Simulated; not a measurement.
**CaCd2Sb2: a trial structure relaxed**

Aim: relax CaCd2Sb2 from this start, CaFe2P2 type (I4/mmm, No. 139), and see where it ends.

Method: DFT PBE, scalar-relativistic, plane waves, PAW.

1 further run of the same task is left out (it didn't finish).

## (1) The starting structure

Symmetry: I4/mmm, No. 139, tetragonal system. The conventional cell has a = 4.743 Å, b = 4.743 Å, c = 12.284 Å, α = 90.00°, β = 90.00°, γ = 90.00°. Ca (site symmetry 4/mmm) has 8 Sb at 3.75 Å and 8 Cd at 3.88 Å as nearest neighbours. Around Cd (site symmetry -4m2) lie 4 Sb at 2.76 Å. Sb (site symmetry 4mm) has 4 Cd at 2.76 Å as nearest neighbours.

Structure file:

```
Ca Cd Sb
1.0
    -2.37137    2.37137    6.14218
     2.37137   -2.37137    6.14218
     2.37137    2.37137   -6.14218
Ca Cd Sb
1 2 2
Direct
  0.00000 0.00000 0.00000
  0.75000 0.25000 0.50000
  0.25000 0.75000 0.50000
  0.36430 0.36430 0.00000
  0.63570 0.63570 0.00000
```

## (2) A first look at the start

The input, input.yaml:

```yaml
crystal:
  lattice:
    - [-2.3713667247, 2.3713667247, 6.1421781444]
    - [2.3713667247, -2.3713667247, 6.1421781444]
    - [2.3713667247, 2.3713667247, -6.1421781444]
  atoms:
    - { symbol: Ca, position: [0.0, 0.0, 0.0] }
    - { symbol: Cd, position: [0.75, 0.25, 0.5] }
    - { symbol: Cd, position: [0.25, 0.75, 0.5] }
    - { symbol: Sb, position: [0.3643, 0.3643, 0.0] }
    - { symbol: Sb, position: [0.6357, 0.6357, 0.0] }
basis:
  ecutwfc: 420
kpoints:
  mp_grid: { grid: [6, 6, 6] }
hamiltonian:
  xc: pbe
scf:
  occupations: { method: gaussian, width: 0.1 }
  lower_state_search: "off"
output:
  forces: true
  stress: true
  eigenvalues: true
```

Run with:

```console
dft run input.yaml --threads 1 --pin off --max-ram 2560MiB --backend cpu --events-out ev --progress --plain --runs-dir out
```

Log, shortened:

```text
Warning: RAYON_NUM_THREADS=1 ignored (pool sized by the plan → 1); use --threads N
[...]
Pseudopotentials: kind: paw
Pseudopotential: Ca, paw, valence charge 10, recommended cutoff 420 eV (normal), Ca.paw
Pseudopotential: Cd, paw, valence charge 20, recommended cutoff 420 eV (normal), Cd.paw
Pseudopotential: Sb, paw, valence charge 15, recommended cutoff 420 eV (normal), Sb.paw
Functional definition: PBE
[...]
Crystal: 5 atoms, lattice volume = 138.159 Å³
Basis set: ecut = 420 eV, 2685 PW (Γ), FFT grids on a1+a3, a2+a3, a3, exchange–correlation on 64×64×96 points (8 copies of the dense FFT grid, shifted against one another)
Bands: 48, of which v1, the nominal top of the filled ones, is band 40 counted from 1 (39 counted from 0)
Symmetry: 16 space group operations
Space group: I4/mmm (ITA 139), of the structure as read, at distance tolerance 5.2e-5 Å
k-points: 30 of 216
[...]
SCF iter   1: F=—  HF=-31295.061897 eV  |F-HF|=—  |Δ(HF+E_count)|=         —  Δρ=1.50e-3  dr2=4.84e-3  ethr=1.77e-3  ⟨swp⟩=9.5  Hψ=6387  notcnv=0
[...]
SCF iter   7: F=-31295.062532 eV  HF=-31295.062532 eV  |F-HF|=6.65e-9  |Δ(HF+E_count)|=   7.22e-8  Δρ=4.35e-6  dr2=2.47e-8  ethr=1.25e-10  ⟨swp⟩=9.7  Hψ=5990  notcnv=0
[...]
SCF converged after 7 iterations
Free energy (F): -31295.062532 eV
[...]
E sigma→0 (E₀):  -31295.061782 eV
Entropy (-TS):   -0.001499 eV (-0.300 meV/atom)
Fermi energy:    10.972971 eV
[...]
--- Forces (eV/Å), atoms counted from 1 ---
  atom   1  Ca     0.00000000     0.00000000    -0.00000000
  atom   2  Cd     0.00000000     0.00000000     0.00000000
  atom   3  Cd     0.00000000     0.00000000     0.00000000
  atom   4  Sb    -0.00000000     0.00000000     2.12413180
  atom   5  Sb    -0.00000000     0.00000000    -2.12413180
[...]
--- Stress (GPa, compression-positive) ---
        6.724097       0.000000      -0.000000
        0.000000       6.724097      -0.000000
        0.000000      -0.000000       7.650799
  P = ⅓ Tr σ = 7.0330 GPa (70.330 kbar)
--- Band table (eV; the first three rows and the last of 30) ---
[...]
```

Wall time 9.6 s (1 thread of Arm Neoverse V2, shared host); peak memory 0.45 GiB.

The probe gives pressure 7.0 GPa, largest force 2.12 eV/Å, gap on this mesh none (metal). Stress or forces are large, so a loose relaxation on a coarse mesh comes first.

## (3) Rough relaxation on the coarse mesh

Edit input.yaml of step 2 so:

```diff
@@ -24 +24,6 @@
   eigenvalues: true
+relax:
+  adjacent_minimum: "off"
+  f_tol: 0.04
+  max_steps: 70
+  cell: { stress_tol: 0.4 }
```

Run with:

```console
dft run input.yaml --threads 1 --pin off --max-ram 2560MiB --backend cpu --events-out ev --progress --plain --runs-dir out
```

Log:

```text
Warning: RAYON_NUM_THREADS=1 ignored (pool sized by the plan → 1); use --threads N
basis.fft_grid_basis auto: the FFT boxes are laid along the combinations [[1, 0, 1], [0, 1, 1], [0, 0, 1]] of the cell's own vectors, 4.743, 4.743 and 6.998 Å long. The dense box has 32×32×48 points. Along the cell's own vectors, as sized, it would have 48×48×48, 2.25 times as many. Of the 16 symmetry operations that the crystal satisfies within crystal.symmetry.tolerance (time reversal apart; of a slab, those that keep its plane) the dense box along the cell's own vectors carries 16, and the one as laid loses 12 of those. basis.fft_grid_basis: typed keeps the cell's own vectors: state it where this run's energies or levels are differenced outside the engine with another run's, or held beside a run that keeps those vectors.
Engine: dft, aarch64-unknown-linux-gnu
Pseudopotentials: kind: paw
Pseudopotential: Ca, paw, valence charge 10, recommended cutoff 420 eV (normal), Ca.paw
Pseudopotential: Cd, paw, valence charge 20, recommended cutoff 420 eV (normal), Cd.paw
Pseudopotential: Sb, paw, valence charge 15, recommended cutoff 420 eV (normal), Sb.paw
Functional definition: PBE
  parameter kappa = 0.804
  parameter beta = 0.06672455060314922
  exchange = pbe_x(kappa = kappa, mu = beta*pi^2/3)
  correlation = pbe_c(beta = beta)
Crystal: 5 atoms, lattice volume = 138.159 Å³
Basis set: ecut = 420 eV, 2685 PW (Γ), FFT grids on a1+a3, a2+a3, a3, exchange–correlation on 64×64×96 points (8 copies of the dense FFT grid, shifted against one another)
Bands: 48, of which v1, the nominal top of the filled ones, is band 40 counted from 1 (39 counted from 0)
Symmetry: 16 space group operations
Space group: I4/mmm (ITA 139), of the structure as read, at distance tolerance 5.2e-5 Å
k-points: 30 of 216
Non-local potential: Ca, projectors of the file, l = 0: 3, l = 1: 2, l = 2: 2
Non-local potential: Cd, projectors of the file, l = 0: 3, l = 1: 2, l = 2: 2, l = 3: 1
Non-local potential: Sb, projectors of the file, l = 0: 2, l = 1: 2, l = 2: 2, l = 3: 2
PAW form: soft (Blöchl's): semilocal exchange-correlation on the pseudo side does not see the compensation charge
PAW one-centre angular grid: Ca, 110 points (default); XC on 64 Gauss nodes
PAW one-centre angular grid: Cd, 590 points (default); XC on 64 Gauss nodes
PAW one-centre angular grid: Sb, 590 points (default); XC on 64 Gauss nodes
Initial density: superposition of atomic densities (neutral atoms: chi_scale 0, normalization atom), corrected by the library's trained network
Initial wavefunctions: pseudopotential atomic-orbital guess
Functional: x = pbe(κ = 0.804, μ = 0.2195149727645171), c = pbe(β = 0.06672455060314922)
SCF iter   1: F=—  HF=-31295.061897 eV  |F-HF|=—  |Δ(HF+E_count)|=         —  Δρ=1.50e-3  dr2=4.84e-3  ethr=1.77e-3  ⟨swp⟩=9.5  Hψ=6387  notcnv=0
preconditioner: auto → Resta (q_TF=auto, 2.491 Å⁻¹)  ε∞=5.2  [insulator: Δε(μ)=0.201 eV  Ē_g=9.289 eV  σ=0.100 eV  W_gap=0.83  n_scr=32 (ndim 8)  ℏωp=19.0 eV  f_vac=0.005  D(μ)=0.34/eV (n_scr^D=0)  ε∞_Penn≈5.2]
SCF iter   2: F=—  HF=-31295.062711 eV  |F-HF|=—  |Δ(HF+E_count)|=   8.14e-4  Δρ=9.08e-4  dr2=1.94e-3  ethr=6.05e-6  ⟨swp⟩=3.0  Hψ=2779  notcnv=0
SCF iter   3: F=—  HF=-31295.062567 eV  |F-HF|=—  |Δ(HF+E_count)|=   1.43e-4  Δρ=3.10e-4  dr2=3.02e-4  ethr=2.43e-6  ⟨swp⟩=2.0  Hψ=1941  notcnv=0
SCF iter   4: F=—  HF=-31295.062498 eV  |F-HF|=—  |Δ(HF+E_count)|=   6.91e-5  Δρ=1.40e-4  dr2=5.58e-5  ethr=3.77e-7  ⟨swp⟩=2.6  Hψ=2075  notcnv=0
SCF iter   5: F=—  HF=-31295.062532 eV  |F-HF|=—  |Δ(HF+E_count)|=   3.37e-5  Δρ=5.40e-5  dr2=5.93e-6  ethr=6.98e-8  ⟨swp⟩=2.0  Hψ=1549  notcnv=0
SCF iter   6: F=—  HF=-31295.062532 eV  |F-HF|=—  |Δ(HF+E_count)|=   1.59e-7  Δρ=1.28e-5  dr2=2.03e-7  ethr=7.41e-9  ⟨swp⟩=2.9  Hψ=2527  notcnv=0
SCF iter   7: F=-31295.062532 eV  HF=-31295.062532 eV  |F-HF|=6.62e-9  |Δ(HF+E_count)|=   7.21e-8  Δρ=4.35e-6  dr2=2.47e-8  ethr=1.25e-10  ⟨swp⟩=9.7  Hψ=6001  notcnv=0
SCF 1 converged in 7 iterations: F = -31295.062532 eV  dr2 = 2.47e-8
relax step   1: F+E_penalty+E_count = -31295.06253185 eV  Δ(F+E_penalty+E_count) = +0.000e0 eV  max|allowed force component| = 2.124e0 eV/Å  Δτ_max = 0.0000 Å  P = +7.033 GPa  Ω = 138.159 Å³  (7 SCF iters, dr2 threshold 1.00e-7 eV, accepted)
Crystal: 5 atoms, lattice volume = 145.758 Å³
Basis set: ecut = 420 eV, 2825 PW (Γ), FFT grids on a1+a3, a2+a3, a3, exchange–correlation on 64×64×96 points (8 copies of the dense FFT grid, shifted against one another)
Initial density: handed on by an earlier stage of this run
Initial wavefunctions: those handed on with the density
iter 1 solved again at ethr=1.89e-4 eV; its pass at ethr=3.10e-3 eV (dr2=1.51e-1 eV) is discarded
SCF iter   1: F=—  HF=-31295.734996 eV  |F-HF|=—  |Δ(HF+E_count)|=         —  Δρ=7.39e-3  dr2=1.56e-1  ethr=1.89e-4  ⟨swp⟩=1.3  Hψ=6753  notcnv=0
preconditioner: auto → Kerker (q_TF=auto, 2.469 Å⁻¹)  [metal: Δε(μ)=0.027 eV  Ē_g=9.169 eV  σ=0.100 eV  W_gap=0.15  n_scr=32 (ndim 8)  ℏωp=18.5 eV  f_vac=0.001  D(μ)=1.39/eV (n_scr^D=2)]
SCF iter   2: F=—  HF=-31295.709073 eV  |F-HF|=—  |Δ(HF+E_count)|=   2.59e-2  Δρ=3.99e-3  dr2=5.27e-2  ethr=1.89e-4  ⟨swp⟩=1.4  Hψ=1487  notcnv=0
SCF iter   3: F=—  HF=-31295.698699 eV  |F-HF|=—  |Δ(HF+E_count)|=   1.04e-2  Δρ=5.79e-4  dr2=1.31e-3  ethr=6.59e-5  ⟨swp⟩=2.0  Hψ=2304  notcnv=0
SCF iter   4: F=—  HF=-31295.698572 eV  |F-HF|=—  |Δ(HF+E_count)|=   1.28e-4  Δρ=2.36e-4  dr2=1.73e-4  ethr=1.64e-6  ⟨swp⟩=2.0  Hψ=1771  notcnv=0
SCF iter   5: F=—  HF=-31295.698593 eV  |F-HF|=—  |Δ(HF+E_count)|=   2.14e-5  Δρ=1.02e-4  dr2=2.28e-5  ethr=2.16e-7  ⟨swp⟩=2.0  Hψ=1930  notcnv=0
SCF iter   6: F=—  HF=-31295.698591 eV  |F-HF|=—  |Δ(HF+E_count)|=   1.83e-6  Δρ=3.89e-5  dr2=3.37e-6  ethr=2.85e-8  ⟨swp⟩=2.0  Hψ=2568  notcnv=0
SCF iter   7: F=-31295.698591 eV  HF=-31295.698591 eV  |F-HF|=4.83e-8  |Δ(HF+E_count)|=   3.90e-7  Δρ=1.27e-5  dr2=3.78e-7  ethr=6.25e-10  ⟨swp⟩=7.8  Hψ=6344  notcnv=0
SCF 2 converged in 7 iterations: F = -31295.698591 eV  dr2 = 3.78e-7
relax step   2: F+E_penalty+E_count = -31295.69859104 eV  Δ(F+E_penalty+E_count) = -6.361e-1 eV  max|allowed force component| = 1.578e-1 eV/Å  Δτ_max = 0.1965 Å  P = +1.695 GPa  Ω = 145.758 Å³  energy of the carried Pulay correction = -1.883e-3 eV  (7 SCF iters, dr2 threshold 5.00e-7 eV, accepted)
Crystal: 5 atoms, lattice volume = 148.861 Å³
Basis set: ecut = 420 eV, 2933 PW (Γ), FFT grids on a1+a3, a2+a3, a3, exchange–correlation on 64×64×96 points (8 copies of the dense FFT grid, shifted against one another)
iter 1 solved again at ethr=9.58e-6 eV; its pass at ethr=3.10e-3 eV (dr2=7.66e-3 eV) is discarded
SCF iter   1: F=—  HF=-31295.901522 eV  |F-HF|=—  |Δ(HF+E_count)|=         —  Δρ=1.98e-3  dr2=7.97e-3  ethr=9.58e-6  ⟨swp⟩=1.4  Hψ=7468  notcnv=0
preconditioner: auto → Kerker (q_TF=auto, 2.460 Å⁻¹)  [metal: Δε(μ)=0.065 eV  Ē_g=9.014 eV  σ=0.100 eV  W_gap=0.35  n_scr=32 (ndim 8)  ℏωp=18.3 eV  f_vac=0.001  D(μ)=1.75/eV (n_scr^D=10)]
SCF iter   2: F=—  HF=-31295.900648 eV  |F-HF|=—  |Δ(HF+E_count)|=   8.74e-4  Δρ=1.22e-3  dr2=3.46e-3  ethr=9.58e-6  ⟨swp⟩=1.1  Hψ=1442  notcnv=0
SCF iter   3: F=—  HF=-31295.900175 eV  |F-HF|=—  |Δ(HF+E_count)|=   4.73e-4  Δρ=2.99e-4  dr2=2.69e-4  ethr=4.33e-6  ⟨swp⟩=2.0  Hψ=1605  notcnv=0
SCF iter   4: F=—  HF=-31295.900230 eV  |F-HF|=—  |Δ(HF+E_count)|=   5.55e-5  Δρ=1.45e-4  dr2=5.90e-5  ethr=3.36e-7  ⟨swp⟩=2.0  Hψ=2076  notcnv=0
SCF iter   5: F=—  HF=-31295.900241 eV  |F-HF|=—  |Δ(HF+E_count)|=   1.07e-5  Δρ=5.26e-5  dr2=7.66e-6  ethr=7.37e-8  ⟨swp⟩=2.1  Hψ=1973  notcnv=0
SCF iter   6: F=—  HF=-31295.900242 eV  |F-HF|=—  |Δ(HF+E_count)|=   8.56e-7  Δρ=1.66e-5  dr2=7.78e-7  ethr=9.57e-9  ⟨swp⟩=2.0  Hψ=2069  notcnv=0
SCF iter   7: F=-31295.900242 eV  HF=-31295.900242 eV  |F-HF|=4.96e-9  |Δ(HF+E_count)|=   2.03e-7  Δρ=6.38e-6  dr2=9.93e-8  ethr=6.25e-10  ⟨swp⟩=6.3  Hψ=5189  notcnv=0
SCF 3 converged in 7 iterations: F = -31295.900242 eV  dr2 = 9.93e-8
relax step   3: F+E_penalty+E_count = -31295.90024218 eV  Δ(F+E_penalty+E_count) = -2.017e-1 eV  max|allowed force component| = 2.214e-2 eV/Å  Δτ_max = 0.0438 Å  P = +0.170 GPa  Ω = 148.861 Å³  energy of the carried Pulay correction = -2.624e-3 eV  (7 SCF iters, dr2 threshold 5.00e-7 eV, accepted)
[... 11 lines left out ...]
relax step   4: F+E_penalty+E_count = -31296.09868920 eV  Δ(F+E_penalty+E_count) = -1.984e-1 eV  max|allowed force component| = 1.182e-1 eV/Å  Δτ_max = 0.0388 Å  P = -0.400 GPa  Ω = 148.051 Å³  energy of the carried Pulay correction = -2.432e-3 eV  (6 SCF iters, dr2 threshold 5.00e-7 eV, accepted)
[... 11 lines left out ...]
relax step   5: F+E_penalty+E_count = -31296.25598586 eV  Δ(F+E_penalty+E_count) = -1.573e-1 eV  max|allowed force component| = 6.279e-2 eV/Å  Δτ_max = 0.0200 Å  P = -0.466 GPa  Ω = 145.029 Å³  energy of the carried Pulay correction = -1.707e-3 eV  (6 SCF iters, dr2 threshold 5.00e-7 eV, accepted)
[... 11 lines left out ...]
relax step   6: F+E_penalty+E_count = -31296.28005415 eV  Δ(F+E_penalty+E_count) = -2.407e-2 eV  max|allowed force component| = 7.445e-3 eV/Å  Δτ_max = 0.0021 Å  P = +0.008 GPa  Ω = 142.510 Å³  energy of the carried Pulay correction = -1.091e-3 eV  (6 SCF iters, dr2 threshold 5.00e-7 eV, accepted)
[... 11 lines left out ...]
relax step   7: F+E_penalty+E_count = -31296.30599984 eV  Δ(F+E_penalty+E_count) = -2.595e-2 eV  max|allowed force component| = 1.086e-2 eV/Å  Δτ_max = 0.0000 Å  P = +0.377 GPa  Ω = 142.510 Å³  stress off target by 1.35e0 GPa  SCF on the basis re-selected at this cell (its energy is not comparable with the rows above)  (6 SCF iters)
[... 11 lines left out ...]
relax step   8: F+E_penalty+E_count = -31296.32090333 eV  Δ(F+E_penalty+E_count) = -1.490e-2 eV  max|allowed force component| = 1.591e-2 eV/Å  Δτ_max = 0.0002 Å  P = -0.257 GPa  Ω = 144.053 Å³  energy of the carried Pulay correction = -3.476e-4 eV  (5 SCF iters, dr2 threshold 5.00e-7 eV, accepted)
[... 13 lines left out ...]
relax step   9: F+E_penalty+E_count = -31296.32533022 eV  Δ(F+E_penalty+E_count) = -4.427e-3 eV  max|allowed force component| = 1.596e-2 eV/Å  Δτ_max = 0.0159 Å  P = -0.095 GPa  Ω = 142.757 Å³  energy of the carried Pulay correction = -6.827e-5 eV  (8 SCF iters, accepted)
iter 1 solved again at ethr=7.81e-7 eV; its pass at ethr=3.10e-3 eV (dr2=6.25e-4 eV) is discarded
SCF iter   1: F=—  HF=-31296.325332 eV  |F-HF|=—  |Δ(HF+E_count)|=         —  Δρ=4.13e-5  dr2=3.75e-7  ethr=7.81e-7  ⟨swp⟩=3.0  Hψ=9723  notcnv=0
eigensolver tolerance schedule: the retry pair's looser diagonalisation over-reported the residual by 1665.79 of it (diagonalisation noise at 0.72 of the residual, at the tolerance the schedule requests for it); recorded, not acted on — ethr = c·dr2/N_el stays at c = 1.0e-1
preconditioner: auto → LDOS  [metal: Δε(μ)=0.049 eV  Ē_g=9.326 eV  σ=0.100 eV  W_gap=0.26  n_scr=32 (ndim 8)  ℏωp=18.6 eV  f_vac=0.018  D(μ)=3.10/eV (n_scr^D=20)  β→1.0]
SCF iter   2: F=—  HF=-31296.325324 eV  |F-HF|=—  |Δ(HF+E_count)|=   8.38e-6  Δρ=4.03e-6  dr2=1.07e-8  ethr=4.68e-10  ⟨swp⟩=2.2  Hψ=2656  notcnv=0
SCF iter   3: F=-31296.325324 eV  HF=-31296.325324 eV  |F-HF|=7.64e-10  |Δ(HF+E_count)|=   4.07e-9  Δρ=8.66e-7  dr2=7.82e-10  ethr=4.00e-12  ⟨swp⟩=7.4  Hψ=6266  notcnv=0
SCF 10 converged in 3 iterations: F = -31296.325324 eV  dr2 = 7.82e-10
relax step  10: F+E_penalty+E_count = -31296.32532364 eV  Δ(F+E_penalty+E_count) = +6.574e-6 eV  max|allowed force component| = 1.596e-2 eV/Å  Δτ_max = 0.0000 Å  P = -0.097 GPa  Ω = 142.757 Å³  stress off target by 1.08e-1 GPa  SCF on the basis re-selected at this cell (its energy is not comparable with the rows above)  (3 SCF iters)
basis re-selected at this cell: Δ(F+E_penalty+E_count) = +6.574e-6 eV, ΔP = -0.002 GPa vs the last step (what re-selecting the basis moved, of the pressure what is left beyond the Pulay correction that the steps carried, after the strain that the cell walked since its last selection, with what the two solves' SCF thresholds leave and, on support functions, any second-order correction that the steps lacked; it is no measure of the basis error at this ecutwfc). This SCF's stress stands 1.08e-1 GPa from its target on what of the cell is left free (relax.cell.stress_tol is 4.00e-1 GPa) and its largest allowed force component is 1.60e-2 eV/Å (relax.f_tol is 4.00e-2 eV/Å): within both
SCF converged after 3 iterations
Free energy (F): -31296.325324 eV
Harris-Foulkes:  -31296.325324 eV  (|F-HF|=7.64e-10)
Internal energy: -31296.309843 eV  (E = F + TS)
E sigma→0 (E₀):  -31296.317583 eV
Entropy (-TS):   -0.015481 eV (-3.096 meV/atom)
Fermi energy:    10.195377 eV
--- Per-component energies (eV) ---
  E_band       = -1418.944461
  E_kinetic    = 1700.364950
  E_local      = -12362.832232  (includes V_loc(G=0)·N_el)
  E_nonlocal   = 853.196996
  E_hartree    = 5665.293235
  E_xc         = -767.876371
  E_vxc        = -807.416955  (∫ρ·V_xc dr)
  E_paw        = -18174.723506  (= ΣΔE_a)
  E_vpaw       = -2132.846003  (= ΣTr[D̂ρ^β])
  E_aug_tail   = 0.000017  (compensation charges beyond the density's cutoff)
  E_ewald      = -8209.732931
  E_smearing   = -0.015481  (= −TS)
  E_closure    = -0.000000  (closes the sum)
  Σ components = -31296.325324   (vs F -31296.325324, Δ=0.00e0)
--- Forces (eV/Å), atoms counted from 1 ---
  atom   1  Ca    -0.00000000     0.00000000     0.00000000
  atom   2  Cd     0.00000000     0.00000000     0.00000000
  atom   3  Cd     0.00000000     0.00000000     0.00000000
  atom   4  Sb     0.00000000    -0.00000000     0.01595701
  atom   5  Sb     0.00000000    -0.00000000    -0.01595701
  max |Σ_I F_I| component: 1.39e-17 eV/Å
--- Stress (GPa, compression-positive) ---
       -0.091471       0.000000       0.000000
        0.000000      -0.091471       0.000000
       -0.000000      -0.000000      -0.108196
  P = ⅓ Tr σ = -0.0970 GPa (-0.970 kbar)
--- Band table (eV; the first three rows and the last of 30) ---
  k-point 0: bands = ["-92.9523", "-92.9501", "-54.0237", "-54.0237", "-54.0037", "-54.0037", "-53.9937", "-53.9903", "-32.0664", "-18.6550", "-18.6202", "-18.6202", "-18.6078", "-18.6059", "-18.6059", "-18.5409", "-18.5399", "-18.5395", "-18.5380", "-13.0816", "-13.0244", "-13.0244", "-0.4828", "0.1570", "0.4778", "0.7680", "0.9037", "0.9037", "1.3349", "1.3349", "1.3947", "1.5239", "1.5864", "1.8432", "4.1726", "8.7827", "8.7827", "9.5227", "9.5227", "10.4407", "10.4517", "10.8889", "11.4715", "12.2297", "12.2462", "12.8872", "12.8872", "12.9033"]
  k-point 1: bands = ["-92.9520", "-92.9504", "-54.0242", "-54.0183", "-54.0091", "-54.0033", "-53.9932", "-53.9907", "-32.0659", "-18.6545", "-18.6204", "-18.6204", "-18.6073", "-18.6061", "-18.6060", "-18.5400", "-18.5396", "-18.5385", "-18.5385", "-13.0802", "-13.0304", "-13.0295", "-0.2791", "0.2495", "0.5783", "0.8879", "0.9860", "1.0147", "1.0593", "1.3170", "1.3477", "1.4395", "1.6314", "1.9689", "4.4287", "7.6123", "8.0454", "8.1212", "8.3858", "10.2724", "11.2141", "11.8970", "12.1095", "12.4106", "12.8053", "13.4091", "13.4992", "13.8515"]
  k-point 2: bands = ["-92.9515", "-92.9509", "-54.0250", "-54.0200", "-54.0075", "-54.0025", "-53.9924", "-53.9916", "-32.0650", "-18.6536", "-18.6210", "-18.6207", "-18.6067", "-18.6063", "-18.6062", "-18.5408", "-18.5395", "-18.5368", "-18.5356", "-13.0772", "-13.0405", "-13.0395", "-0.0124", "0.3173", "0.6810", "0.9521", "1.0372", "1.1492", "1.2417", "1.2896", "1.3726", "1.4271", "1.4346", "2.3461", "5.0435", "6.5175", "7.2834", "7.3239", "7.3524", "9.5207", "10.4768", "11.2874", "11.3545", "12.0649", "12.9222", "13.0860", "13.9762", "14.4136"]
  k-point 29: bands = ["-92.9523", "-92.9501", "-54.0237", "-54.0237", "-54.0037", "-54.0037", "-53.9937", "-53.9903", "-32.0664", "-18.6549", "-18.6202", "-18.6202", "-18.6079", "-18.6059", "-18.6059", "-18.5413", "-18.5395", "-18.5394", "-18.5381", "-13.0817", "-13.0244", "-13.0244", "-0.2304", "0.1167", "0.4778", "0.7913", "0.8978", "0.9046", "0.9046", "1.3345", "1.3345", "1.3941", "1.5239", "1.8432", "6.1670", "6.8319", "8.4967", "8.4967", "10.0722", "10.0722", "10.6079", "11.1688", "12.3118", "12.6464", "12.9019", "12.9035", "12.9035", "13.3651"]
--- Relaxed structure (8 steps of the walk, 8 accepted, 2 SCFs on fresh bases) ---
  F+E_penalty+E_count = -31296.32532364 eV   max|allowed force component| = 1.596e-2 eV/Å   (the final SCF, on the basis selected at the relaxed cell)
  cell:  # Å, volume = 142.7572 Å³
    - [-2.1874409001843036, 2.1874409001843036, 7.458738763303383]
    - [2.1874409001843036, -2.1874409001843036, 7.458738763303383]
    - [2.1874409001843036, 2.1874409001843036, -7.458738763303383]
  atoms:
    - { symbol: Ca, position: [-2.118210472564693e-19, -2.1182104725646955e-19, -2.3958729271032963e-34] }
    - { symbol: Cd, position: [0.75, 0.24999999999999994, 0.49999999999999994] }
    - { symbol: Cd, position: [0.24999999999999994, 0.75, 0.49999999999999994] }
    - { symbol: Sb, position: [0.39010076637116575, 0.39010076637116575, 5.421919373302416e-34] }
    - { symbol: Sb, position: [0.6098992336288344, 0.6098992336288344, 4.289901785978099e-34] }
```

Wall time 1.8 min (1 thread of Arm Neoverse V2, shared host); peak memory 0.48 GiB.

Step by step:

| step | energy from step 1 (eV/cell) | largest force component (eV/Å) | pressure (GPa) | volume (Å³) |
| --- | --- | --- | --- | --- |
| 1 | 0.0000 | 2.1241 | 7.03 | 138.16 |
| 2 | -0.6361 | 0.1578 | 1.70 | 145.76 |
| 3 | -0.8377 | 0.0221 | 0.17 | 148.86 |
| 4 | -1.0362 | 0.1182 | -0.40 | 148.05 |
| 5 | -1.1935 | 0.0628 | -0.47 | 145.03 |
| 6 | -1.2175 | 0.0074 | 0.01 | 142.51 |
| 7 | -1.2435 | 0.0109 | 0.38 | 142.51 |
| 8 | -1.2584 | 0.0159 | -0.26 | 144.05 |
| 9 | -1.2628 | 0.0160 | -0.09 | 142.76 |
| 10 | -1.2628 | 0.0160 | -0.10 | 142.76 |

Step 1 is the start. Steps 7, 10 each repeat the geometry before them on a plane-wave basis chosen anew, so the energy can jump there without any move.

Lengths and angles in the start's conventional setting:

|  | before | after | change |
| --- | --- | --- | --- |
| a (Å) | 4.743 | 4.375 | -7.8 % |
| b (Å) | 4.743 | 4.375 | -7.8 % |
| c (Å) | 12.284 | 14.917 | +21.4 % |
| volume (Å³/atom) | 27.63 | 28.55 | +3.3 % |
| shortest distance (Å) | 2.756 | 3.025 | +9.8 % |
| space group (0.01 Å) | I4/mmm | I4/mmm | same |

Forces and stress were held to the start's 16 operations: a distortion of lower symmetry was not tested.

[end of part 1 of 2]
